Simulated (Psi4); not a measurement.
# SiNH4ClO (SMILES N[SiH](O)Cl) at B2PLYP/6-31G(d) (density fitting for correlation, spherical functions)

What is the vertical ionisation energy of SiNH4ClO at B2PLYP/6-31G* (density fitting for correlation, spherical functions)? 

Program for the calculation: Psi4 1.11.

4 further runs of the same task are left out: 3 that didn't finish, 1 set aside as unsound or not needed.

### Step 1. The structure to begin with

SiNH4ClO has 8 atoms, charge 0, and is taken as a singlet. As SMILES, `N[SiH](O)Cl`. Geometry: relaxed at PBE0-D4/def2-TZVP. This is one conformer, not always the lowest.

Bond lengths: N1–Si2 1.700 Å, Si2–O3 1.631 Å, Si2–Cl4 2.058 Å, N1–H5 1.006 Å, N1–H6 1.007 Å, Si2–H7 1.474 Å, O3–H8 0.960 Å. Angles: N1–Si2–O3 111.2°, N1–Si2–Cl4 104.5°, O3–Si2–Cl4 112.6°, N1–Si2–H7 117.4°, O3–Si2–H7 103.8°, Cl4–Si2–H7 107.5°, Si2–N1–H5 120.7°, Si2–N1–H6 121.4°, Si2–O3–H8 116.7°, H5–N1–H6 112.4°.

### Step 2. A single-point energy at B2PLYP/6-31G(d) (density fitting for correlation, spherical functions)

File clh4nosi.xyz:

```xyz
8
ClH4NOSi
N     -0.749800     0.885600    -0.289000
Si     0.524400    -0.226200    -0.115300
O      0.551300    -0.861300     1.386900
Cl     0.173100    -1.641600    -1.566900
H     -1.217200     0.998000    -1.172700
H     -0.806900     1.712400     0.283000
H      1.896700     0.277200    -0.308600
H     -0.279500    -1.201200     1.726700
```

File run.py:

```python
import psi4

psi4.set_memory(2200000000)
psi4.set_num_threads(1)
psi4.core.set_output_file('clh4nosi.out', False)

with open('clh4nosi.xyz') as f:
    atoms = ''.join(f.readlines()[2:])
geom = psi4.geometry('0 1\n' + atoms + 'symmetry c1')

psi4.set_options({
    'basis': '6-31G*',
    'puream': True,
    'e_convergence': 1e-09,
    'd_convergence': 1e-08,
    'scf_type': 'pk',
    'dft_radial_points': 99,
    'dft_spherical_points': 590,
    'num_frozen_docc': 12,
})

result = psi4.energy("B2PLYP", molecule=geom)
print('E =', round(result, 9))
```

The run is started by

```
$ python run.py
```

clh4nosi.out (excerpt; [...] marks lines left out):

```text
[...]
  Running in c1 symmetry.
[...]
  Nuclear repulsion =  228.759091773363366
[...]
  Multiplicity = 1
[...]
  Nalpha       = 25
  Nbeta        = 25
[...]
    Number of basis functions: 72
[...]
   @RKS iter   1:  -881.33667214251636   -2.76565e-01   1.02760e-02 DIIS/ADIIS
[...]
   @RKS iter  11:  -881.56469577793041   -4.77485e-12   5.51303e-09 DIIS
[...]
    Orbital Energies [Eh]
    ---------------------
    Doubly Occupied:
       1A   -102.884936     2A    -67.292835     3A    -19.746149
       4A    -14.835118     5A     -9.898218     6A     -7.536714
       7A     -7.532527     8A     -7.532369     9A     -5.686467
      10A     -3.942070    11A     -3.940224    12A     -3.938674
      13A     -1.157210    14A     -0.987604    15A     -0.929823
      16A     -0.652522    17A     -0.583524    18A     -0.564650
      19A     -0.485054    20A     -0.472994    21A     -0.428887
      22A     -0.409503    23A     -0.377885    24A     -0.372931
      25A     -0.336711
[...]
  @RKS Final Energy:  -881.56469577793041
   => Energetics <=
    Nuclear Repulsion Energy =            228.7590917733633660
    One-Electron Energy =               -1672.9566327752725101
    Two-Electron Energy =                 594.2990178570007629
    DFT Exchange-Correlation Energy =     -31.6661726330221143
    Empirical Dispersion Energy =           0.0000000000000000
    VV10 Nonlocal Energy =                  0.0000000000000000
    Total Energy =                       -881.5646957779304103
[...]
 Multipole Moments:
 ------------------------------------------------------------------------------------
     Multipole            Electronic (a.u.)      Nuclear  (a.u.)        Total (a.u.)
 ------------------------------------------------------------------------------------
 L = 1.  Multiply by 2.5417464519 to convert [e a0] to [Debye]
 Dipole X            :          0.3758031           -1.0728176           -0.6970145
 Dipole Y            :         -4.1420419            5.0317101            0.8896682
 Dipole Z            :         -2.7848799            3.0944870            0.3096072
 Magnitude           :                                                    1.1718342
[...]
```

Standard output:

```text
E = -881.743974091
```

It took 17 s on 1 thread of Intel Xeon Platinum 8259CL at 2.50GHz (Skylake/Cascade Lake), shared host; peak memory 1.1 GiB.

### Step 3. The doublet cation at the same level

File clh4nosi.json:

```json
{
 "schema_name": "qcschema_input",
 "schema_version": 1,
 "molecule": {
  "schema_name": "qcschema_molecule",
  "schema_version": 2,
  "symbols": ["N", "Si", "O", "Cl", "H", "H", "H", "H"],
  "geometry": [-1.41691665, 1.67354146, -0.54613085, 0.99097238, -0.42745605, -0.21788542, 1.04180601, -1.62762111, 2.62086116, 0.32711159, -3.10217441, -2.96101186, -2.30017464, 1.88594667, -2.21608183, -1.52482001, 3.23596702, 0.53479249, 3.58424354, 0.52383208, -0.58316948, -0.52817845, -2.26993902, 3.2629901],
  "molecular_charge": 1,
  "molecular_multiplicity": 2,
  "fix_symmetry": "c1"
 },
 "driver": "energy",
 "model": {
  "method": "b2plyp",
  "basis": "6-31G*"
 },
 "keywords": {
  "reference": "uks",
  "puream": true,
  "e_convergence": 1e-09,
  "d_convergence": 1e-08,
  "scf_type": "pk",
  "dft_radial_points": 99,
  "dft_spherical_points": 590,
  "num_frozen_docc": 12,
  "maxiter": 100
 }
}
```

The run is started by

```
$ psi4 --qcschema clh4nosi.json -n 1 --memory 2200MB
```

stdout (excerpt; [...] marks lines left out):

```text
[...]
  Running in c1 symmetry.
[...]
  Nuclear repulsion =  228.759091881909143
[...]
  Multiplicity = 2
[...]
  Nalpha       = 25
  Nbeta        = 24
[...]
    Number of basis functions: 72
[...]
   @UKS iter   1:  -880.92895733295506    1.31150e-01   1.00606e-02 DIIS/ADIIS
[...]
   @UKS iter  20:  -881.19769980466378   -5.11591e-12   5.44716e-09 DIIS
[...]
   @S^2 Observed:                7.575332602E-01
[...]
    Orbital Energies [Eh]
    ---------------------
    Alpha Occupied:
       1A   -103.079672     2A    -67.526230     3A    -19.952809
       4A    -15.241443     5A    -10.091897     6A     -7.730861
       7A     -7.725969     8A     -7.725596     9A     -5.923552
      10A     -4.178892    11A     -4.177087    12A     -4.175132
      13A     -1.382441    14A     -1.354869    15A     -1.126642
      16A     -0.935484    17A     -0.924237    18A     -0.828902
      19A     -0.793263    20A     -0.703314    21A     -0.667603
      22A     -0.640135    23A     -0.608270    24A     -0.566650
      25A     -0.563194
    Alpha Virtual:
[...]
  @UKS Final Energy:  -881.19769980466378
   => Energetics <=
    Nuclear Repulsion Energy =            228.7590918819091428
    One-Electron Energy =               -1661.0862265076261792
    Two-Electron Energy =                 582.6324778675118523
    DFT Exchange-Correlation Energy =     -31.5030430464585898
    Empirical Dispersion Energy =           0.0000000000000000
    VV10 Nonlocal Energy =                  0.0000000000000000
    Total Energy =                       -881.1976998046637846
[...]
 Multipole Moments:
 ------------------------------------------------------------------------------------
     Multipole            Electronic (a.u.)      Nuclear  (a.u.)        Total (a.u.)
 ------------------------------------------------------------------------------------
 L = 1.  Multiply by 2.5417464519 to convert [e a0] to [Debye]
 Dipole X            :         -0.5690807           -1.0728176           -1.6418983
 Dipole Y            :         -2.1993792            5.0317101            2.8323310
 Dipole Z            :         -2.6081907            3.0944870            0.4862963
 Magnitude           :                                                    3.3097451
[...]
```

The result, in JSON:

```text
{
 "driver": "energy",
 "model": {
  "method": "b2plyp",
  "basis": "6-31G*"
 },
 "success": true,
 "return_result": -881.367286635636,
 "properties": {
  "calcinfo_nbasis": 72,
  "calcinfo_nmo": 72,
  "calcinfo_nalpha": 25,
  "calcinfo_nbeta": 24,
  "calcinfo_natom": 8,
  "nuclear_repulsion_energy": 228.75909188190914,
  "return_energy": -881.367286635636,
  "scf_one_electron_energy": -1661.0862265076262,
  "scf_two_electron_energy": 582.6324778675119,
  "scf_xc_energy": -31.50304304645859,
  "scf_dipole_moment": [-1.6418983296852159, 2.83233097033113, 0.48629627426023925],
  "scf_total_energy": -881.1976998046638,
  "scf_iterations": 20
 }
}
```

Run time: 36 s. Hardware: 1 thread of Intel Xeon Platinum 8259CL at 2.50GHz (Skylake/Cascade Lake), shared host; peak memory 1.1 GiB.

### Step 4. Results

Level: B2PLYP/6-31G* (density fitting for correlation, spherical functions), 12 core orbitals frozen.

| quantity | value |
| --- | --- |
| singlet SiNH4ClO: total energy | -881.74397 Eh |
| singlet SiNH4ClO: HOMO energy (SCF part's orbitals) | -9.16 eV |
| singlet SiNH4ClO: LUMO energy (SCF part's orbitals) | 2.68 eV |
| singlet SiNH4ClO: HOMO–LUMO gap (SCF part's orbitals) | 11.84 eV |
| doublet cation: total energy | -881.36729 Eh |
| doublet cation: HOMO energy (SCF part's orbitals) (highest over α and β) | -15.25 eV |
| doublet cation: LUMO energy (SCF part's orbitals) (lowest over α and β) | -10.88 eV |
| doublet cation: ⟨S²⟩ | 0.758 |
| vertical ionisation energy (to the doublet cation) | 10.250 eV |

**Reading.** Removing an electron at fixed nuclei costs 10.25 eV (989 kJ/mol). −ε(HOMO) before ionisation, 9.16 eV, is 1.09 eV below this ionisation energy.
